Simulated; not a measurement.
This script makes vertical energies of changing the electron count of CH₆SSi₂, SMILES C1[SiH2][SiH2]S1 with the DFT code, driven from Python.

`ip_ch6ssi2.py`
```python
# -*- coding: utf-8 -*-
"""Vertical ionisation energy and electron affinity of CH6SSi2."""

import dft as az


def energy(molecule, charge=0, unpaired=0):
    calc = molecule.calculation().basis(gaussian="def2-SVPD").functional("pbe0", dispersion="d3bj")
    if charge:
        calc = calc.charge(charge)
    if unpaired:
        calc = calc.spin("collinear", total=unpaired)
    return calc.run(threads=1, backend="cpu").report["free_energy_ev"]

ch6ssi2 = (
    az.Crystal.molecule()
    .atom("C", (-0.4591, 1.1993, 0.0847))
    .atom("Si", (-0.8749, -0.5722, -0.3981))
    .atom("Si", (1.2258, -0.82, 0.2156))
    .atom("S", (0.7315, 0.8533, 1.4577))
    .atom("H", (-0.0401, 1.8121, -0.7535))
    .atom("H", (-1.4015, 1.7999, 0.3995))
    .atom("H", (-1.8708, -1.2178, 0.4731))
    .atom("H", (-1.1311, -0.7386, -1.8536))
    .atom("H", (2.2937, -0.3635, -0.7043))
    .atom("H", (1.6096, -2.0038, 1.0818))
)

# total-energy differences at one geometry
parent = energy(ch6ssi2, 0, 0)
cation = energy(ch6ssi2, 1, 1)
print(f"E(N)   = {parent:.5f} eV")
print(f"E(N-1) = {cation:.5f} eV  (1 unpaired)")
print(f"vertical ionisation energy {cation - parent:.3f} eV")
anion = energy(ch6ssi2, -1, 1)
print(f"E(N+1) = {anion:.5f} eV  (1 unpaired)")
print(f"vertical electron affinity {parent - anion:.3f} eV" + ("" if anion < parent else " (unbound in this basis)"))
print(f"fundamental gap IP - EA = {cation + anion - 2 * parent:.3f} eV")
```

What does it cost to change the electron count at this fixed geometry?

At this unrelaxed geometry removing an electron costs 8.76 eV and an added one is unbound in this basis (by 0.84 eV).

The output:

Running `python ip_ch6ssi2.py` prints:
```text
E(N)   = -27704.85646 eV
E(N-1) = -27696.09869 eV  (1 unpaired)
vertical ionisation energy 8.758 eV
E(N+1) = -27704.01309 eV  (1 unpaired)
vertical electron affinity -0.843 eV (unbound in this basis)
fundamental gap IP - EA = 9.601 eV
```

What to keep in mind:
- These settings explore the input space; basis and method may be short of convergence.
- The geometry is a force-field or estimated start, not a minimum of this method, and the basis set is short of its limit. All parts are taken at fixed geometry, without zero-point energy. At an unrelaxed start these energies can be a whole eV from those at the minimum, and a small affinity can change sign.
- A negative electron affinity means that the anion is unbound here; its size hangs on the basis and tends to about zero as the basis grows, and so does its part in any gap built on it.
- Run time: 72 s on 1 thread of Arm Neoverse V2 (shared host), peak memory 0.72 GiB.
